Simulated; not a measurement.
# TiI3 (ReO3 type): one cell, many starting occupations (series 2), part 3 of 4

Aim: start the open shells of TiI3 (ReO3 type) from different occupation matrices at one fixed cell, and see in which states the SCF ends. Cell and atoms stay fixed. The start comes from a prototype table, not from a measured structure.

DFT PBE+U (U_eff = 4 eV on Ti d), plane waves, PAW. The steps go on from the part before.

## (4) Random orbitals: fully mixed, one electron fewer

input.yaml reads:

```yaml
crystal:
  lattice:
    - [5.77801435, 0.0, 0.0]
    - [0.0, 5.77801435, 0.0]
    - [0.0, 0.0, 5.77801435]
  atoms:
    - { symbol: Ti, position: [0.0, 0.0, 0.0], spin: 0.3 }
    - { symbol: I, position: [0.5, 0.0, 0.0] }
    - { symbol: I, position: [0.0, 0.0, 0.5] }
    - { symbol: I, position: [0.0, 0.5, 0.0] }
basis:
  ecutwfc: 420
  ecutrho_ratio: 4
kpoints:
  mp_grid: { grid: [4, 4, 4] }
hamiltonian:
  xc: pbe
  hubbard:
    sites:
      - { site: 0, l: d, u_eff: 4.0, starting_ns: [{ spin: up, occupation_matrix: s0up }, { spin: down, occupation_matrix: s0down }] }
    occupation_matrices:
      s0up:
        matrix:
          - [0.02, 0.0, 0.0, 0.0, 0.0]
          - [0.0, 0.02, 0.0, 0.0, 0.0]
          - [0.0, 0.0, 0.02, 0.0, 0.0]
          - [0.0, 0.0, 0.0, 0.02, 0.0]
          - [0.0, 0.0, 0.0, 0.0, 0.02]
      s0down:
        matrix:
          - [0.02, 0.0, 0.0, 0.0, 0.0]
          - [0.0, 0.02, 0.0, 0.0, 0.0]
          - [0.0, 0.0, 0.02, 0.0, 0.0]
          - [0.0, 0.0, 0.0, 0.02, 0.0]
          - [0.0, 0.0, 0.0, 0.0, 0.02]
    ns_hold: until_converged
scf:
  occupations: { method: gaussian, width: 0.05 }
  lower_state_search: "off"
  max_iter: 150
output:
  forces: true
  stress: true
  eigenvalues: true
  populations: true
  hubbard: { sites: [{ site: 0, l: d }] }
magnetization:
  spin_polarized: true
```

At this filling each channel is wholly full or empty, so no choice of orbitals remains. The typed matrices are held until the SCF converges, then released.

On the command line:

```console
dft run input.yaml --threads 2 --pin off --max-ram 3072MiB --backend cpu --events-out ev --progress --plain --runs-dir out
```

The program printed:

```text
Warning: RAYON_NUM_THREADS=2 ignored (pool sized by the plan → 2); use --threads N
Ti: projections on atomic orbitals take those of the free atom [Ne] 3s2 3p6 3d2 4s2, of charge +0.00 (hamiltonian.pseudopotentials.projection_atoms); the dataset's partial waves leave at most 4.1e-7 of an orbital's norm unspanned inside its sphere
I: projections on atomic orbitals take those of the free atom [Kr] 4d10 5s2 5p5, of charge +0.00 (hamiltonian.pseudopotentials.projection_atoms); the dataset's partial waves leave at most 9.4e-6 of an orbital's norm unspanned inside its sphere
Engine: dft, aarch64-unknown-linux-gnu
Pseudopotentials: kind: paw
Pseudopotential: Ti, paw, valence charge 12, recommended cutoff 420 eV (normal), Ti.paw
Pseudopotential: I, paw, valence charge 17, recommended cutoff 420 eV (normal), I.paw
Functional definition: PBE
  parameter kappa = 0.804
  parameter beta = 0.06672455060314922
  exchange = pbe_x(kappa = kappa, mu = beta*pi^2/3)
  correlation = pbe_c(beta = beta)
Crystal: 4 atoms, lattice volume = 192.902 Å³
Basis set: ecut = 420 eV, 3791 PW (Γ), exchange–correlation on 80×80×80 points (8 copies of the dense FFT grid, shifted against one another)
Bands: 38, of which v1, the nominal top of the filled ones, is band 32 counted from 1 (31 counted from 0)
Symmetry: 48 space group operations
Space group: Pm-3m (ITA 221), of the structure as read, at distance tolerance 5.8e-5 Å
Magnetic group: BNS 221.92 (UNI 1594), of the structure as read, at distance tolerance 5.8e-5 Å
k-points: 10 of 64
Non-local potential: Ti, projectors of the file, l = 0: 3, l = 1: 2, l = 2: 3, l = 3: 1
Non-local potential: I, projectors of the file, l = 0: 2, l = 1: 2, l = 2: 2, l = 3: 2
PAW form: soft (Blöchl's): semilocal exchange-correlation on the pseudo side does not see the compensation charge
PAW one-centre angular grid: Ti, 590 points (default); XC on 64 Gauss nodes
PAW one-centre angular grid: I, 590 points (default); XC on 64 Gauss nodes
Initial density: superposition of atomic densities (chi_scale 0.1, normalization cell, long waves kept (reshape's long-wave potential 0.01 eV rms))
Starting moments: Σ|m| = 0.3 μB on 1 of 4 sites
Initial wavefunctions: pseudopotential atomic-orbital guess
Functional: x = pbe(κ = 0.804, μ = 0.2195149727645171), c = pbe(β = 0.06672455060314922)
iter 1 solved again at ethr=9.22e-4 eV; its pass at ethr=3.10e-3 eV (dr2=5.81e-1 eV) is discarded
SCF iter   1: F=—  HF=-25035.535198 eV  |F-HF|=—  |Δ(HF+E_count)|=         —  Δρ=1.17e-2 (↑1.17e-2 ↓8.27e-3)  dr2=5.92e-1  dr2_m=5.61e-2  M=0.625 μB ∫|m|=0.648 μB  β_m=1.00  ethr=9.22e-4  ⟨swp⟩=1.0  Hψ=4716  notcnv=0
preconditioner: auto → Resta (q_TF=auto, 2.264 Å⁻¹)  ε∞=5.0  [insulator: Δε(μ)=0.088 eV  Ē_g=6.684 eV  σ=0.050 eV  W_gap=0.55  n_scr=32 (ndim 8)  ℏωp=13.4 eV  f_vac=0.269  D(μ)=13.71/eV (n_scr^D=146)  ε∞_Penn≈5.0]
spin=Collinear: Resta preconditioning applied to the charge; magnetization (m = ρ↑ − ρ↓) channel mixes plain (no charge-response kernel on spin).
SCF iter   2: F=—  HF=-25035.472576 eV  |F-HF|=—  |Δ(HF+E_count)|=   6.26e-2  Δρ=9.15e-3 (↑8.11e-3 ↓9.15e-3)  dr2=1.67e-1  dr2_m=7.36e-2  M=0.989 μB ∫|m|=1.057 μB  β_m=1.00  ethr=9.22e-4  ⟨swp⟩=2.5  Hψ=970  notcnv=0
preconditioner: auto → none  [metal: Δε(μ)=0.005 eV  Ē_g=6.879 eV  σ=0.050 eV  W_gap=0.05  n_scr=32 (ndim 8)  ℏωp=13.4 eV  f_vac=0.270  D(μ)=13.82/eV (n_scr^D=146)]
SCF iter   3: F=—  HF=-25035.483102 eV  |F-HF|=—  |Δ(HF+E_count)|=   1.05e-2  Δρ=4.63e-3 (↑4.63e-3 ↓3.27e-3)  dr2=6.51e-2  dr2_m=5.31e-3  M=1.000 μB ∫|m|=1.221 μB  β_m=1.00  ethr=2.65e-4  ⟨swp⟩=3.9  Hψ=1577  notcnv=0  defer=3
SCF iter   4: F=—  HF=-25035.516522 eV  |F-HF|=—  |Δ(HF+E_count)|=   3.34e-2  Δρ=2.08e-3 (↑2.08e-3 ↓1.07e-3)  dr2=6.80e-3  dr2_m=1.03e-3  M=1.000 μB ∫|m|=1.267 μB  β_m=1.00  ethr=1.03e-4  ⟨swp⟩=3.1  Hψ=1519  notcnv=0  defer=3
SCF iter   5: F=—  HF=-25035.537260 eV  |F-HF|=—  |Δ(HF+E_count)|=   2.07e-2  Δρ=8.90e-4 (↑8.90e-4 ↓4.36e-4)  dr2=9.10e-4  dr2_m=2.47e-4  M=1.000 μB ∫|m|=1.289 μB  β_m=1.00  ethr=1.08e-5  ⟨swp⟩=2.8  Hψ=1442  notcnv=0  defer=3
SCF iter   6: F=—  HF=-25035.547207 eV  |F-HF|=—  |Δ(HF+E_count)|=   9.95e-3  Δρ=4.43e-4 (↑4.43e-4 ↓2.37e-4)  dr2=2.09e-4  dr2_m=7.22e-5  M=1.000 μB ∫|m|=1.304 μB  β_m=1.00  ethr=1.45e-6  ⟨swp⟩=2.0  Hψ=1063  notcnv=0  defer=3
SCF iter   7: F=—  HF=-25035.552336 eV  |F-HF|=—  |Δ(HF+E_count)|=   5.13e-3  Δρ=1.40e-4 (↑1.40e-4 ↓1.14e-4)  dr2=7.70e-6  dr2_m=2.32e-5  M=1.000 μB ∫|m|=1.312 μB  β_m=0.30  ethr=3.32e-7  ⟨swp⟩=2.0  Hψ=1384  notcnv=0  defer=3
Mixer restart at iter 7: flushing history
spin-set hold released at iteration 7 (site moments contracting): the magnetisation degrees of freedom join the quasi-Newton model from the next iteration; the mixer history was flushed
SCF iter   8: F=—  HF=-25035.555321 eV  |F-HF|=—  |Δ(HF+E_count)|=   2.98e-3  Δρ=2.17e-4 (↑2.17e-4 ↓1.11e-4)  dr2=1.92e-5  dr2_m=4.42e-5  M=1.000 μB ∫|m|=1.318 μB  β_m=0.65  ethr=1.22e-8  ⟨swp⟩=2.5  Hψ=1388  notcnv=0  defer=3
[... 14 lines left out ...]
SCF iter  22: F=—  HF=-25037.268383 eV  |F-HF|=—  |Δ(HF+E_count)|=   1.19e-1  Δρ=5.60e-3 (↑5.60e-3 ↓1.18e-3)  dr2=3.49e-2  dr2_m=1.81e-2  M=1.000 μB ∫|m|=1.907 μB  β_m=0.80  ethr=1.16e-12  ⟨swp⟩=8.0  Hψ=4302  notcnv=0  defer=24
SCF iter  23: F=—  HF=-25037.434186 eV  |F-HF|=—  |Δ(HF+E_count)|=   1.66e-1  Δρ=3.88e-3 (↑3.88e-3 ↓6.98e-4)  dr2=2.59e-2  dr2_m=7.05e-3  M=1.000 μB ∫|m|=1.830 μB  β_m=0.90  ethr=1.16e-12  ⟨swp⟩=7.8  Hψ=4407  notcnv=0  defer=25
SCF iter  24: F=—  HF=-25037.516457 eV  |F-HF|=—  |Δ(HF+E_count)|=   8.23e-2  Δρ=1.39e-3 (↑1.39e-3 ↓5.73e-4)  dr2=1.85e-2  dr2_m=4.30e-4  M=1.000 μB ∫|m|=1.797 μB  β_m=0.85  ethr=1.16e-12  ⟨swp⟩=7.5  Hψ=4026  notcnv=0  defer=28
SCF iter  25: F=—  HF=-25037.511921 eV  |F-HF|=—  |Δ(HF+E_count)|=   4.54e-3  Δρ=7.03e-4 (↑7.03e-4 ↓2.77e-4)  dr2=1.88e-3  dr2_m=1.45e-4  M=1.000 μB ∫|m|=1.809 μB  β_m=0.78  ethr=1.16e-12  ⟨swp⟩=7.3  Hψ=4171  notcnv=0  defer=29
SCF iter  26: F=—  HF=-25037.512689 eV  |F-HF|=—  |Δ(HF+E_count)|=   7.68e-4  Δρ=3.04e-4 (↑3.04e-4 ↓1.10e-4)  dr2=5.47e-4  dr2_m=3.35e-5  M=1.000 μB ∫|m|=1.811 μB  β_m=0.89  ethr=1.16e-12  ⟨swp⟩=6.4  Hψ=3332  notcnv=0  defer=29
SCF iter  27: F=—  HF=-25037.512672 eV  |F-HF|=—  |Δ(HF+E_count)|=   1.74e-5  Δρ=4.02e-5 (↑4.02e-5 ↓1.22e-5)  dr2=2.41e-6  dr2_m=7.05e-7  M=1.000 μB ∫|m|=1.813 μB  β_m=0.78  ethr=1.16e-12  ⟨swp⟩=6.2  Hψ=3079  notcnv=0  defer=29
SCF iter  28: F=—  HF=-25037.512677 eV  |F-HF|=—  |Δ(HF+E_count)|=   5.49e-6  Δρ=5.61e-6 (↑5.61e-6 ↓5.08e-6)  dr2=2.80e-7  dr2_m=2.31e-8  M=1.000 μB ∫|m|=1.812 μB  β_m=0.88  ethr=1.16e-12  ⟨swp⟩=4.8  Hψ=2392  notcnv=0  defer=29
iter 29 did not close the SCF: its close was put off for a magnetic moment that had not settled (scf_convergence_deferred on its scf_iter line)
SCF iter  29: F=-25037.512677 eV  HF=-25037.512677 eV  |F-HF|=5.11e-8  |Δ(HF+E_count)|=   1.51e-7  Δρ=3.84e-6 (↑3.84e-6 ↓8.95e-7)  dr2=6.67e-8  dr2_m=6.27e-9  M=1.000 μB ∫|m|=1.812 μB  β_m=0.85  ethr=1.16e-12  ⟨swp⟩=8.0  Hψ=3436  notcnv=0
SCF iter  30: F=-25037.512677 eV  HF=-25037.512677 eV  |F-HF|=4.72e-9  |Δ(HF+E_count)|=   2.28e-9  Δρ=1.23e-6 (↑1.23e-6 ↓2.64e-7)  dr2=6.70e-9  dr2_m=7.48e-10  M=1.000 μB ∫|m|=1.812 μB  ethr=1.16e-12  ⟨swp⟩=1.9  Hψ=2432  notcnv=0
SCF 1 converged in 30 iterations: F = -25037.512677 eV  dr2 = 6.70e-9
SCF converged after 30 iterations
Magnetization: 1.0000 μB (32.0000 up, 31.0000 down)
Absolute magnetization: 1.8132 μB (∫|ρ↑−ρ↓|, with the PAW one-centre terms)
Spin contamination: 0.2325 ħ² per cell (⟨S²⟩ above its minimum at these occupations)
Per-site moments (μB) at R_I (Å): [(1.2911849731520282, 1.1917154596875), (-0.10118989158164651, 1.1917154596875), (-0.10118989158164625, 1.1917154596875), (-0.10118989158164655, 1.1917154596875)]
Free energy (F): -25037.512677 eV
Harris-Foulkes:  -25037.512677 eV  (|F-HF|=4.72e-9)
Internal energy: -25037.508164 eV  (E = F + TS)
E sigma→0 (E₀):  -25037.510421 eV
Entropy (-TS):   -0.004513 eV (-1.128 meV/atom)
Fermi energy:    3.235213 eV
--- Per-component energies (eV) ---
  E_band       = -1566.262311
  E_kinetic    = 832.693744
  E_local      = -9099.415434  (includes V_loc(G=0)·N_el)
  E_nonlocal   = -261.349481
  E_hartree    = 4443.762692
  E_xc         = -478.600521
  E_vxc        = -503.452226  (∫ρ·V_xc dr)
  E_hubbard    = 2.000409  (on-site DFT+U / exact-exchange correction)
  E_vhub       = -0.771740  (the Hubbard potential's part of the band-sum identity)
  E_paw        = -15497.268913  (= ΣΔE_a)
  E_vpaw       = -1421.495259  (= ΣTr[D̂ρ^β])
  E_aug_tail   = 0.000087  (compensation charges beyond the density's cutoff)
  E_ewald      = -4979.330747
  E_smearing   = -0.004513  (= −TS)
  E_closure    = -0.000000  (closes the sum)
  Σ components = -25037.512677   (vs F -25037.512677, Δ=0.00e0)
--- Specified on-site occupations, and those of the state reported ---
  electrons in the specified blocks: 0.2000 specified, 2.3863 found
  site 0 (l=d) ↑: largest change of an orbital's occupation 0.7875; electrons 0.1000 specified, 1.8936 found; spectral distance 1.1209
  site 0 (l=d) ↓: largest change of an orbital's occupation 0.1257; electrons 0.1000 specified, 0.4926 found; spectral distance 0.1956
--- Forces (eV/Å), atoms counted from 1 ---
  atom   1  Ti    -0.00000000    -0.00000000    -0.00000000
  atom   2  I     -0.00000000    -0.00000000    -0.00000000
  atom   3  I      0.00000000     0.00000000     0.00000000
  atom   4  I      0.00000000     0.00000000     0.00000000
  max |Σ_I F_I| component: 3.39e-29 eV/Å
--- Stress (GPa, compression-positive) ---
        0.635138       0.000000       0.000000
        0.000000       0.635138       0.000000
        0.000000       0.000000       0.635138
  P = ⅓ Tr σ = 0.6351 GPa (6.351 kbar)
--- Band table (eV; the first three rows and the last of 20) ---
  k-point 0 ↑: bands = ["-55.9118", "-41.2168", "-41.2168", "-41.2167", "-41.1580", "-41.1580", "-41.1580", "-41.1567", "-41.1567", "-41.1567", "-41.0117", "-41.0117", "-41.0114", "-41.0114", "-41.0114", "-41.0110", "-32.1281", "-32.1281", "-32.1281", "-9.2728", "-8.6014", "-8.6014", "-0.2786", "-0.2786", "-0.2786", "1.2069", "1.2069", "2.0989", "2.0989", "2.0989", "2.3675", "2.3675", "2.3675", "4.1776", "4.1776", "4.1776", "5.1120", "7.6665"]
  k-point 1 ↑: bands = ["-55.9118", "-41.2169", "-41.2168", "-41.2167", "-41.1580", "-41.1579", "-41.1579", "-41.1569", "-41.1569", "-41.1567", "-41.0117", "-41.0116", "-41.0114", "-41.0114", "-41.0114", "-41.0111", "-32.1281", "-32.1281", "-32.1275", "-9.1808", "-8.6391", "-8.5984", "-0.8821", "-0.1736", "-0.1736", "1.2060", "1.3404", "1.8186", "1.8186", "2.0137", "2.2768", "2.2768", "2.3898", "4.1806", "4.5027", "4.5027", "6.1555", "8.2335"]
  k-point 2 ↑: bands = ["-55.9118", "-41.2170", "-41.2168", "-41.2167", "-41.1580", "-41.1575", "-41.1575", "-41.1574", "-41.1574", "-41.1567", "-41.0117", "-41.0115", "-41.0114", "-41.0114", "-41.0114", "-41.0112", "-32.1280", "-32.1280", "-32.1270", "-9.0678", "-8.6943", "-8.5954", "-1.3274", "-0.0410", "-0.0410", "1.2050", "1.3149", "1.4966", "1.4966", "1.9328", "2.2657", "2.2657", "2.4508", "4.1837", "4.7591", "4.7591", "8.0780", "8.9951"]
  k-point 9 ↓: bands = ["-54.6736", "-41.2442", "-41.2442", "-41.2442", "-41.1805", "-41.1805", "-41.1805", "-41.1803", "-41.1803", "-41.1803", "-41.0190", "-41.0188", "-41.0188", "-41.0188", "-41.0187", "-41.0187", "-30.8991", "-30.8991", "-30.8991", "-8.7719", "-8.7719", "-8.7719", "-2.0255", "0.4867", "0.4867", "0.4867", "0.6242", "0.6242", "2.8743", "2.8743", "2.8743", "5.5836", "5.5836", "5.5836", "7.4083", "7.4083", "8.0043", "8.0043"]
Occupation matrices written to <dir>
--- Löwdin populations: 4 sites ---
  site symbol       q [e]    m [muB]
     0     Ti     10.9491     1.4388
     1      I     17.2919    -0.1568
     2      I     17.2919    -0.1568
     3      I     17.2919    -0.1568
  spilling = 0.002780 (of n_electrons = 63.000000)
--- Occupation matrices: 1 shell (run DFT+U table (all-electron-ortho-atomic); ε = 2.62e-3) ---
  Ti0 d_3D: site group Oh (m-3m)
  Ti0 d_3D up     Tr n = 1.8936  λ = 0.093 0.093 0.093 0.808 0.808  [3× xz 0.33 (T2g 1.00) T2g(1.00) | 2× z2 0.50 (Eg 1.00) Eg(1.00)]
  Ti0 d_3D dn     Tr n = 0.4926  λ = 0.067 0.067 0.067 0.146 0.146  [3× xz 0.33 (T2g 1.00) T2g(1.00) | 2× z2 0.50 (Eg 1.00) Eg(1.00)]
  specified occupation → Ti0 d_3D up: matrix, ‖Δ‖_F = 1.1209, Tr Δ = -1.7936, displaced = 0.8968, d_λ = 1.1209; orbital distance = 0.0000
  specified occupation → Ti0 d_3D dn: matrix, ‖Δ‖_F = 0.1956, Tr Δ = -0.3926, displaced = 0.1963, d_λ = 0.1956; orbital distance = 0.0000
  Tr n, λ and their labels are of the run-group-symmetrised matrices; stabiliser: 48 of 96 elements of G0×{1,Θ} (closed), max defect 1.7e-15 at τ = 5.6e-4
```

It took 24 s on 2 threads of Arm Neoverse V2, shared host; peak memory 0.55 GiB.

Result: no gap, pressure 0.6 GPa, moments in spheres Ti 1.29; I -0.10 μB, largest force component 0.00 eV/Å, 48 symmetry operations imposed. The program reports that the typed filling wasn't kept.

The shells' filling, with natural orbitals sorted by occupation:

```csv
shell,channel,electrons,over 0.8,0.2 to 0.8,under 0.2
Ti 3d (atom 1),up,1.89,2,0,3
Ti 3d (atom 1),down,0.49,0,0,5
```

(Part 3 of 4 ends here.)
